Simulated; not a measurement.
# Rg in [Hg] 5f14 6p4 6d10 7s1 7p2: an all-electron calculation

Aim: the levels, the sizes of the orbitals and the parts of the energy of neutral roentgenium.

Program: a radial shooting solver on a logarithmic mesh, Libxc functionals. Level of theory: scalar-relativistic Kohn-Sham, BLYP, spin-unpolarised, spherical densities, point nucleus. These are calculated values, not measurements, unless marked.

## (1) What is computed

- element: roentgenium (Z = 111)
- charge: 0
- electrons: 111
- configuration: [Hg] 5f14 6p4 6d10 7s1 7p2

Outer shells as boxes (Hund's rule):

Rg
```
[Hg] core
5f [↑↓][↑↓][↑↓][↑↓][↑↓][↑↓][↑↓]
6p [↑↓][↑ ][↑ ]
6d [↑↓][↑↓][↑↓][↑↓][↑↓]
7s [↑ ]
7p [↑ ][↑ ][  ]
```

In the logs a row gives level, spin channel, occupation and eigenvalue; Etot, Ekin, Encl (electron-nucleus), Eh (Hartree) and Exc are energies, all in hartree; err is the last residual, it the number of iterations.

## (2) The calculation

Input:

```text
Z 111
configuration [Hg] 5f14 6p4 6d10 7s1 7p2 6f0 7d0
relativity scalar-relativistic
functional b88,lyp
spin unpolarised
nucleus point
c 137.035999084
```

Started as:

```
python run_ks.py task.json out
```

The same process makes all the runs of this session.

Output:

```text
1s      1   2.0000       -6944.87756633
2s      1   2.0000       -1408.18547347
2p      1   6.0000       -1056.22927747
3s      1   2.0000        -376.29119091
3p      1   6.0000        -282.49910576
3d      1  10.0000        -226.20370804
4s      1   2.0000        -107.01410914
4p      1   6.0000         -76.75133123
4d      1  10.0000         -55.32932682
4f      1  14.0000         -35.28316834
5s      1   2.0000         -27.67106985
5p      1   6.0000         -17.65840394
5d      1  10.0000          -9.89999343
5f      1  14.0000          -2.78984011
6s      1   2.0000          -5.13429684
6p      1   4.0000          -2.45849762
6d      1  10.0000          -0.52003306
7s      1   1.0000          -0.49671500
7p      1   2.0000          -0.11060262
6f      1   0.0000           0.00021937
7d      1   0.0000           0.00011818
Etot -45921.445267322146
Ekin 61411.1738715577
Encl -122986.15890857235
Eh 16327.434687659812
Exc -673.8949179673043
err 1.3893352359773537e-09
it 15
```

Residual by iteration: 2.0e+01, 1.2e+01, 1.9e+00, 2.7e-01, 3.0e-02, 5.0e-03, 5.5e-04, 4.3e-04, 2.2e-05, 7.2e-05, 1.8e-06, 8.4e-08, 4.5e-08, 1.4e-09, 1.4e-09.

## (3) Orbitals and density

From the orbitals of this run (lengths in bohr):

```csv
level,occupation,energy (eV),<r>,outermost maximum (interpolated),90 % within,nodes
1s,2,-188980,0.009892,0.00533,0.0189,0
2s,2,-38319,0.04162,0.0347,0.0659,1
2p,6,-28741,0.04205,0.0322,0.0692,0
3s,2,-10239.4,0.1088,0.100,0.161,2
3p,6,-7687.2,0.1187,0.109,0.178,1
3d,10,-6155.3,0.1095,0.0905,0.169,0
4s,2,-2912.0,0.2322,0.223,0.332,3
4p,6,-2088.5,0.2612,0.250,0.376,2
4d,10,-1505.6,0.2698,0.253,0.397,1
4f,14,-960.10,0.2564,0.213,0.390,0
5s,2,-752.97,0.4594,0.445,0.646,4
5p,6,-480.51,0.5331,0.511,0.754,3
5d,10,-269.39,0.6023,0.562,0.867,2
6s,2,-139.71,0.9406,0.885,1.32,5
5f,14,-75.915,0.7259,0.625,1.09,1
6p,4,-66.899,1.179,1.08,1.68,4
6d,10,-14.151,1.677,1.39,2.51,3
7s,1,-13.516,2.330,2.02,3.38,6
7p,2,-3.010,3.825,3.04,5.84,5
```

Radial density 4πr²ρ:

```csv
r (bohr),4πr²ρ (e/bohr)
0.000451,30.24
0.000735,50.08
0.00120,79.48
0.00195,117.8
0.00318,156.4
0.00517,175.3
0.00850,159.4
0.0138,147.5
0.0225,202.5
0.0367,224.6
0.0598,185.1
0.0975,228.8
0.159,156.4
0.259,157.3
0.421,71.42
0.686,53.61
1.13,20.01
1.84,7.437
2.99,1.701
4.87,0.3395
7.94,0.03004
```

Electron localisation function: r (bohr), ELF and a bar.

```
 0.000451  1.00 ##############################
 0.000735  1.00 ##############################
  0.00120  1.00 ##############################
  0.00195  1.00 ##############################
  0.00318  0.99 ##############################
  0.00517  0.96 #############################
  0.00850  0.69 #####################
   0.0138  0.33 ##########
   0.0225  0.64 ###################
   0.0367  0.69 #####################
   0.0598  0.36 ###########
   0.0975  0.69 #####################
    0.159  0.35 ##########
    0.259  0.68 #####################
    0.421  0.39 ############
    0.686  0.56 #################
     1.13  0.45 ##############
     1.84  0.45 #############
     2.99  0.25 ########
     4.87  0.20 ######
     7.94  0.04 #
```

Slater integrals of the outer shells (eV):

```csv
integral,shells,value
F0,"7p, 7p",6.452
F2,"7p, 7p",3.400
F0,"7p, 7s",7.697
G1,"7p, 7s",3.480
F0,"7p, 6d",8.086
F2,"7p, 6d",2.556
G1,"7p, 6d",1.199
G3,"7p, 6d",0.921
F0,"7p, 6p",8.335
F2,"7p, 6p",1.708
```

X-ray form factor f at sin θ/λ (1/Å): 0.05: 109.30, 0.15: 100.13, 0.25: 89.62, 0.4: 75.84, 0.6: 61.93, 1: 44.08, 1.5: 32.26.

## (4) Results

```
                        quantity                value
                    total energy  -45921.4453 hartree
exchange-correlation share of it               1.47 %
                            −T/E               1.3373
          highest occupied level        7p, -3.010 eV
    most extended occupied level  7p, <r> = 3.82 bohr
 radius at density 0.001 e/bohr³            4.99 bohr
    maxima of the radial density                    5
```

**Reading.** 7 principal shells are occupied and 5 maxima appear in the radial density; where shells overlap, one shows as a shoulder or not at all. Relativity lifts −T/E to 1.337. This is not the tabulated ground configuration, so its levels and sizes aren't those of the ground state, and no measured value stands beside it.

Timing: the run behind this took 0.3 s on one thread (processor not recorded).
